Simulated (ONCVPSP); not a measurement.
# Pseudopotential generation for gallium: ONCV, PBE

Aim: build the potential from the settings below, then test how well it stands in for the atom: other configurations, scattering, ghost states and the plane-wave cutoff that it needs.

Method: ONCVPSP 4.0.1.1 (patched build), PBE, scalar-relativistic.

## Step 1: The atom and the settings

The settings as typed:

* element: gallium (Ga, Z = 31)
* type: optimised norm-conserving Vanderbilt (ONCV)
* frozen core: [Ne]
* valence charge: 21
* reference configuration: 3s2 3p6 3d10 4s1.5 4p1.5
* partial waves: 3s+4s: rc 1.25 bohr, ncon 4, nbas 8, qcut 12.1 1/bohr, 2 projectors; 3p+4p: rc 1.40 bohr, ncon 4, nbas 9, qcut 8.6 1/bohr, 2 projectors; 3d: rc 0.75 bohr, ncon 5, nbas 10, qcut 19.6 1/bohr, 3 projectors, debl 2.7 Ha
* local potential: polynomial inside 0.65 bohr (lpopt 5, dvloc0 0 Ha)
* core correction: Teter function, fcfact 4.5, rcfact 1.2

## Step 2: Generation

Ga.dat reads:

```
# ATOM AND REFERENCE CONFIGURATION
# atsym  z   nc   nv     iexc    psfile
  Ga 31.00    3    5        4      upf
#
#   n    l    f
    1    0    2.00
    2    0    2.00
    2    1    6.00
    3    0    2.00
    3    1    6.00
    3    2   10.00
    4    0    1.50
    4    1    1.50
#
# PSEUDOPOTENTIAL AND OPTIMIZATION
# lmax
    2
#
#   l,   rc,      ep,       ncon, nbas, qcut
    0    1.25    0.00    4    8   12.10
    1    1.40    0.00    4    9    8.60
    2    0.75    0.00    5   10   19.60
#
# LOCAL POTENTIAL
# lloc, lpopt,  rc(5),   dvloc0
    4    5    0.65    0.00
#
# VANDERBILT-KLEINMAN-BYLANDER PROJECTORs
# l, nproj, debl
    0    2    1.20
    1    2    0.60
    2    3    2.70
#
# MODEL CORE CHARGE
# icmod, fcfact, rcfact
    3    4.50    1.20
#
# LOG DERIVATIVE ANALYSIS
# epsh1, epsh2, depsh
   -7.00    5.00    0.04
#
# OUTPUT GRID
# rlmax, drl
    6.00    0.01
#
# TEST CONFIGURATIONS
# ncnf
    4
# nvcnf
#   n    l    f
    5
    3    0    2.00
    3    1    6.00
    3    2   10.00
    4    0    2.00
    4    1    1.00
#
    5
    3    0    2.00
    3    1    6.00
    3    2   10.00
    4    0    2.00
    4    1    0.00
#
    5
    3    0    2.00
    3    1    6.00
    3    2   10.00
    4    0    1.00
    4    1    0.00
#
    5
    3    0    2.00
    3    1    6.00
    3    2   10.00
    4    0    0.00
    4    1    3.00
#
```

Run with:

```bash
$ oncvpsp.x < Ga.dat > Ga.out
```

The output, Ga.out (without the consistency checks and plot data):

```text
ONCVPSP  (Optimized Norm-Conservinng Vanderbilt PSeudopotential)
scalar-relativistic version 4.0.1.1, modified

#   n    l    f        energy (Ha)
    1    0    2.00    -3.7598112E+02
    2    0    2.00    -4.6424749E+01
    2    1    6.00    -4.0416725E+01
    3    0    2.00    -5.4801315E+00
    3    1    6.00    -3.6695999E+00
    3    2   10.00    -7.3952409E-01
    4    0    1.50    -3.4987157E-01
    4    1    1.50    -1.0947598E-01

Reference configufation results
  iterations    30
  all-electron total energy (Ha)   -1.94381916D+03

Begin loop to  construct optimized pseudo wave functions
and semi-local pseudopoentials for all angular momenta

Calculating optimized projector #   1

 for l=   0

    Fraction of norm inside rc  0.978220
    Optimizing pswf for qcut=  12.09 a_B^-1,  ecut=  73.14 Ha
    Residual kinetic energy error=  2.11D-08 Ha

    Energy error per electron        Cutoff
         Ha          eV             Ha
         0.01000     0.27211       16.04
         0.00100     0.02721       38.33
         0.00010     0.00272       48.63
         0.00001     0.00027       56.59

Calculating optimized projector #   2

 for l=   0

    Fraction of norm inside rc  0.077039
    Optimizing pswf for qcut=  12.09 a_B^-1,  ecut=  73.14 Ha
    Residual kinetic energy error=  4.47D-08 Ha

    Energy error per electron        Cutoff
         Ha          eV             Ha
         0.01000     0.27211       12.08
         0.00100     0.02721       35.19
         0.00010     0.00272       48.08
         0.00001     0.00027       57.60

Calculating optimized projector #   1

 for l=   1

    Fraction of norm inside rc  0.981320
    Optimizing pswf for qcut=   8.61 a_B^-1,  ecut=  37.08 Ha
    Residual kinetic energy error=  1.68D-04 Ha

    Energy error per electron        Cutoff
         Ha          eV             Ha
         0.01000     0.27211       28.26
         0.00100     0.02721       33.08
         0.00010     0.00272       46.24
         0.00001     0.00027      137.40

Calculating optimized projector #   2

 for l=   1

    Fraction of norm inside rc  0.041656
    Optimizing pswf for qcut=   8.61 a_B^-1,  ecut=  37.08 Ha
    Residual kinetic energy error=  5.05D-05 Ha

    Energy error per electron        Cutoff
         Ha          eV             Ha
         0.01000     0.27211       21.75
         0.00100     0.02721       29.40
         0.00010     0.00272       35.29
         0.00001     0.00027       66.54

   Wellstate for l =  2  n =  4
     eigenvalue =   1.9605
     asymptotic potential =   2.4605
     half-point radius =  1.8955

   Wellstate for l =  2  n =  5
     eigenvalue =   4.6605
     asymptotic potential =   5.1605
     half-point radius =  2.0967

Calculating optimized projector #   1

 for l=   2

    Fraction of norm inside rc  0.545834
    Optimizing pswf for qcut=  19.61 a_B^-1,  ecut= 192.25 Ha
    Residual kinetic energy error=  5.74D-05 Ha

    Energy error per electron        Cutoff
         Ha          eV             Ha
         0.01000     0.27211      139.38
         0.00100     0.02721      164.86
         0.00010     0.00272      186.10
         0.00001     0.00027      539.94

Calculating optimized projector #   2

 for l=   2

    Fraction of norm inside rc  0.098525
    Optimizing pswf for qcut=  19.61 a_B^-1,  ecut= 192.25 Ha
    Residual kinetic energy error=  2.85D-05 Ha

    Energy error per electron        Cutoff
         Ha          eV             Ha
         0.01000     0.27211      127.58
         0.00100     0.02721      157.87
         0.00010     0.00272      180.90
         0.00001     0.00027      237.48

Calculating optimized projector #   3

 for l=   2

    Fraction of norm inside rc  0.049900
    Optimizing pswf for qcut=  19.61 a_B^-1,  ecut= 192.25 Ha
    Residual kinetic energy error=  4.39D-05 Ha

    Energy error per electron        Cutoff
         Ha          eV             Ha
         0.01000     0.27211      128.10
         0.00100     0.02721      160.26
         0.00010     0.00272      184.50
         0.00001     0.00027      243.17

Construct Vanderbilt / Kleinmman-Bylander projectors

B matrix Hermiticity error, ll=   0
   1   2    7.6840E-04

  Orthonormal projector coefficients  2.3128E+01  3.5185E+00

B matrix Hermiticity error, ll=   1
   1   2    3.2031E-04

  Orthonormal projector coefficients  1.5865E+01 -2.0232E+00

B matrix Hermiticity error, ll=   2
   1   2    5.4504E-04
   1   3   -8.6124E-04
   2   3    2.2228E-04

  Orthonormal projector coefficients -1.1051E+02 -2.3106E+01 -5.7376E+00

Model core correction analysis
  based on d2Exc/dn_idn_j

d2excae - all-electron derivatives

   -4.522990D-02   -4.218727D-02   -3.255444D-02   -2.359171D-03
   -9.625099D-04
   -4.218741D-02   -4.081736D-02   -3.215157D-02   -2.766229D-03
   -1.091141D-03
   -3.255476D-02   -3.215175D-02   -3.058586D-02   -6.169217D-03
   -2.531438D-03
   -2.358989D-03   -2.765929D-03   -6.168470D-03   -3.322651D-02
   -2.493316D-02
   -9.624917D-04   -1.091085D-03   -2.531008D-03   -2.492971D-02
   -2.805596D-02

d2excps - pseudofunction derivatives with no core correction

   -5.430895D-02   -3.990901D-02   -3.695669D-02   -3.255558D-03
   -1.069424D-03
   -3.990948D-02   -4.025927D-02   -3.412113D-02   -2.508552D-03
   -1.039013D-03
   -3.695812D-02   -3.412127D-02   -3.338773D-02   -6.426914D-03
   -2.644946D-03
   -3.255082D-03   -2.508233D-03   -6.426174D-03   -3.325100D-02
   -2.492150D-02
   -1.069427D-03   -1.038954D-03   -2.644519D-03   -2.491806D-02
   -2.805318D-02

rms 2nd derivative error    2.444792E-03

rmatch, rhocmatch    0.3121  124.3067

Teter function model core charge with specified parameters

d2excps - pseudofunction derivatives with core correction

   -4.298229D-02   -3.863281D-02   -3.541562D-02   -2.418368D-03
   -1.006158D-03
   -3.863272D-02   -4.020342D-02   -3.379953D-02   -2.406464D-03
   -1.031261D-03
   -3.541573D-02   -3.379969D-02   -3.273433D-02   -6.310907D-03
   -2.627546D-03
   -2.418183D-03   -2.406147D-03   -6.310167D-03   -3.318947D-02
   -2.491665D-02
   -1.006137D-03   -1.031202D-03   -2.627119D-03   -2.491321D-02
   -2.805268D-02

rms 2nd derivative error    1.515981E-03

Pseudoatom total energy -256.126659

Diagnostic tests using Vanderbilt-Kleinman-Bylander pseudopotentials
  1 or more projectors used as specified by nproj input data

   l    rcore       rmatch      e in        delta e   norm test  slope test

   0   1.2502821   1.2882434  -5.4801315   0.0000106   1.0002926   1.0002571
   0   1.2502821   1.2882434  -0.3498716   0.0000063   1.0000403   1.0000300

   1   1.4007791   1.4433098  -3.6695999  -0.0000019   1.0002608   1.0002435
   1   1.4007791   1.4433098  -0.1094760   0.0000042   1.0000375   1.0000316

   2   0.7519339   0.7747642  -0.7395241  -0.0001379   1.0001954   1.0000302
   2   0.7519339   0.7747642   1.9604759  -0.0002032   1.0004925   1.0004925
   2   0.7519339   0.7747642   4.6604759  -0.0001016   1.0006447   1.0006447

 Testing for bound ghosts
   n   l    E NL Schr. Eq   E Basis Diag.   E Cutoff

   1   0       -5.480121       -5.480120    169.46
   2   0       -0.349865       -0.260101    169.46

   2   1       -3.669602       -3.669597    202.67
   3   1       -0.109472        0.019078    202.67

   3   2       -0.739662       -0.699081   1197.49

 Testing for highly-localized positive-energy ghosts
       l    <radius>/rc     E Basis Diag.   E Cutoff

Test configuration 0

   n   l     f        eae           eps        diff
   1   0  2.0000 -375.98112474
   2   0  2.0000  -46.42474881
   2   1  6.0000  -40.41672523
   3   0  2.0000   -5.48013154   -5.48012093    1.06D-05
   3   1  6.0000   -3.66959987   -3.66960179   -1.92D-06
   3   2 10.0000   -0.73952409   -0.73966199   -1.38D-04
   4   0  1.5000   -0.34987157   -0.34986524    6.33D-06
   4   1  1.5000   -0.10947598   -0.10947182    4.16D-06

    Total energies and differences
      AE_ref= -1.94381916D+03  AE_tst= -1.94381916D+03  dif=  0.00D+00
      PS_ref= -2.56126659D+02  PS_tst= -2.56126659D+02  dif=  1.93D-12
      PSP excitation error= -1.93D-12

Test configuration 1

   n   l     f        eae           eps        diff
   1   0  2.0000 -375.94425129
   2   0  2.0000  -46.38958798
   2   1  6.0000  -40.38149478
   3   0  2.0000   -5.44352838   -5.44342382    1.05D-04
   3   1  6.0000   -3.63301169   -3.63290941    1.02D-04
   3   2 10.0000   -0.70391502   -0.70398598   -7.10D-05
   4   0  2.0000   -0.32885947   -0.32884826    1.12D-05
   4   1  1.0000   -0.09478380   -0.09478196    1.84D-06

    Total energies and differences
      AE_ref= -1.94381916D+03  AE_tst= -1.94393780D+03  dif= -1.19D-01
      PS_ref= -2.56126659D+02  PS_tst= -2.56245306D+02  dif= -1.19D-01
      PSP excitation error=  8.84D-06

Test configuration 2

   n   l     f        eae           eps        diff
   1   0  2.0000 -376.25088414
   2   0  2.0000  -46.69347132
   2   1  6.0000  -40.68571976
   3   0  2.0000   -5.74784119   -5.74742612    4.15D-04
   3   1  6.0000   -3.93746457   -3.93745765    6.91D-06
   3   2 10.0000   -1.00775638   -1.00780212   -4.57D-05
   4   0  2.0000   -0.60019325   -0.60017409    1.92D-05

    Total energies and differences
      AE_ref= -1.94381916D+03  AE_tst= -1.94372876D+03  dif=  9.04D-02
      PS_ref= -2.56126659D+02  PS_tst= -2.56036245D+02  dif=  9.04D-02
      PSP excitation error= -1.58D-05

Test configuration 3

   n   l     f        eae           eps        diff
   1   0  2.0000 -376.70002363
   2   0  2.0000  -47.13262576
   2   1  6.0000  -41.12570041
   3   0  2.0000   -6.19075951   -6.19017573    5.84D-04
   3   1  6.0000   -4.38038008   -4.38074989   -3.70D-04
   3   2 10.0000   -1.44638641   -1.44660078   -2.14D-04
   4   0  1.0000   -0.95804225   -0.95803151    1.07D-05

    Total energies and differences
      AE_ref= -1.94381916D+03  AE_tst= -1.94295231D+03  dif=  8.67D-01
      PS_ref= -2.56126659D+02  PS_tst= -2.55259725D+02  dif=  8.67D-01
      PSP excitation error= -8.20D-05

Test configuration 4

   n   l     f        eae           eps        diff
   1   0  2.0000 -376.08068860
   2   0  2.0000  -46.51936368
   2   1  6.0000  -40.51148954
   3   0  2.0000   -5.57917813   -5.57960211   -4.24D-04
   3   1  6.0000   -3.76853753   -3.76888767   -3.50D-04
   3   2 10.0000   -0.83539303   -0.83580435   -4.11D-04
   4   1  3.0000   -0.14769095   -0.14768653    4.42D-06

    Total energies and differences
      AE_ref= -1.94381916D+03  AE_tst= -1.94344641D+03  dif=  3.73D-01
      PS_ref= -2.56126659D+02  PS_tst= -2.55753854D+02  dif=  3.73D-01
      PSP excitation error= -5.47D-05
```

Wall time 7.6 s (1 thread of Neoverse-V1, shared host).

Partial waves on a coarse radial grid (AE all-electron, PS pseudo):

```
r (bohr)   3d AE   3d PS
   0.070  0.0646  0.0217
   0.140  0.2809  0.1514
   0.210  0.5453  0.4087
   0.280  0.7760  0.7156
   0.350  0.9429  0.9656
   0.420  1.0446  1.0998
   0.490  1.0908  1.1305
   0.560  1.0955  1.1094
   0.630  1.0715  1.0731
   0.700  1.0292  1.0291
   0.770  0.9762  0.9760
   0.840  0.9177  0.9175
   0.910  0.8572  0.8570
   0.980  0.7969  0.7968
   1.050  0.7384  0.7382
   1.120  0.6824  0.6822
   1.190  0.6294  0.6293
   1.260  0.5798  0.5796
   1.330  0.5334  0.5333
   1.400  0.4904  0.4903
   1.470  0.4507  0.4505
   1.540  0.4139  0.4138
   1.610  0.3801  0.3800
   1.680  0.3489  0.3488
   1.750  0.3203  0.3202
   1.820  0.2940  0.2939
```

Densities times 4π (e/bohr³); a dash where the program caps the true core:

```
r (bohr)  pseudo valence  true core  model core
   0.070           28.71          –       500.7
   0.210           76.95          –       200.3
   0.350           124.8         61       26.02
   0.490           99.42      4.017      0.4279
   0.630           62.17     0.2469     0.01157
   0.770           34.65    0.01504   0.0001516
   0.910           17.47  0.0009354    3.75e-05
   1.050           8.541  5.902e-05   3.669e-05
   1.190           4.397  3.757e-06           0
   1.330           2.493  2.835e-07           0
   1.470           1.545          0           0
   1.610           1.033          0           0
   1.750           0.735          0           0
```

## Step 3: The configuration tests of the same run

Excitation and ionisation energies from 3s2 3p6 3d10 4s1.5 4p1.5, with the error of the potential.

```tsv
valence configuration	charge	ΔE all-electron (eV)	error AE − PS (meV)
3s2 3p6 3d10 4s2 4p1	0	-3.228	+0.2
3s2 3p6 3d10 4s2 4p0	+1	2.460	-0.4
3s2 3p6 3d10 4s1 4p0	+2	23.588	-2.2
3s2 3p6 3d10 4s0 4p3	0	10.143	-1.5
```

## Step 4: Does it scatter like the atom?

Taken from the files of the generation run. The phase is arctan(r·R′/R) of the radial function R, unwrapped, with energies in Ha. A pole is an energy at which the radial function vanishes at the test radius. The pseudo phase is shifted by a multiple of π to meet the all-electron one at the reference energy. Levels narrower than the energy grid can be missing from the poles. The last column is the largest difference on the grid between −0.5 and +0.5 Ha.

```tsv
channel	radius (bohr)	reference (Ha)	poles AE	poles PS	window around the reference with phases within 0.05 rad (Ha)	largest difference near zero (rad)
s	1.27	-0.35	-5.13	-5.13	the whole range	0.000
p	1.42	-0.11	-3.45	-3.45	the whole range	0.000
d	0.76	-0.74	4.14	4.14	the whole range	0.000
```

Phases (rad) along the scan:

```
E (Ha)    p AE    p PS    s AE    s PS
 -6.96   1.301   1.301   1.087   1.087
 -6.32   1.274   1.274   0.752   0.752
 -5.68   1.234   1.234  -1.062  -1.062
 -5.04   1.161   1.162  -1.605  -1.605
 -4.40   0.941   0.942  -1.742  -1.742
 -3.76  -1.157  -1.157  -1.822  -1.822
 -3.12  -1.715  -1.715  -1.890  -1.890
 -2.48  -1.846  -1.846  -1.963  -1.963
 -1.84  -1.945  -1.944  -2.054  -2.054
 -1.20  -2.061  -2.061  -2.181  -2.182
 -0.56  -2.237  -2.237  -2.378  -2.378
  0.08  -2.550  -2.550  -2.699  -2.699
  0.72  -3.108  -3.107  -3.180  -3.180
  1.36  -3.738  -3.735  -3.678  -3.679
  2.00  -4.126  -4.122  -4.022  -4.023
  2.64  -4.333  -4.329  -4.231  -4.232
  3.28  -4.454  -4.449  -4.361  -4.362
  3.92  -4.534  -4.528  -4.449  -4.450
  4.56  -4.591  -4.584  -4.512  -4.514
```

## Step 5: Convergence and ghost test

Read off the output, the cutoffs (Ha) at which the residual kinetic energy of the hardest occupied pseudo-wave falls to 1 and 0.1 mHa per electron: 165 Ha and 186 Ha.

The program's own ghost test: no bound ghost flagged; no localised positive-energy state flagged.

Cutoff (Ha) at which the first wave of each channel reaches a given error (Ha per electron):

```
  error     s      p      d
1.0e-02  16.0   28.3  139.4
3.2e-03  31.3   30.8  153.1
1.0e-03  38.3   33.1  164.9
3.2e-04  43.9   35.5  175.4
1.0e-04  48.6   46.2  186.1
3.2e-05  52.9  102.6  240.3
1.0e-05  56.6  137.4  539.9
```

## Step 6: Outcome

```
                                                quantity                               value
  cutoffs for 1 and 0.1 mHa per electron, occupied waves                   165 Ha and 186 Ha
                                            bound ghosts                          none found
                                          GHOST(+) flags                  none at low energy
                            largest test error (AE − PS)  -2.2 meV, for 3s2 3p6 3d10 4s1 4p0
largest phase difference near zero energy, channels read                           0.000 rad
 rms error of d²Exc/dn², without and with the model core                   2.44 and 1.52 mHa
```

What this shows: By total energies transferability is very good: the largest error is 2.2 meV on 23.6 eV, for 3s2 3p6 3d10 4s1 4p0. The potential is very hard: the looser tolerance needs 165 Ha. At the looser tolerance the 3d wave is the slowest; 3s needs 38 Ha. It is free of bound ghosts as far as tested. Near zero energy the phases of the channels with partial waves agree within 0.001 rad. All of this concerns the isolated atom, not yet a solid.
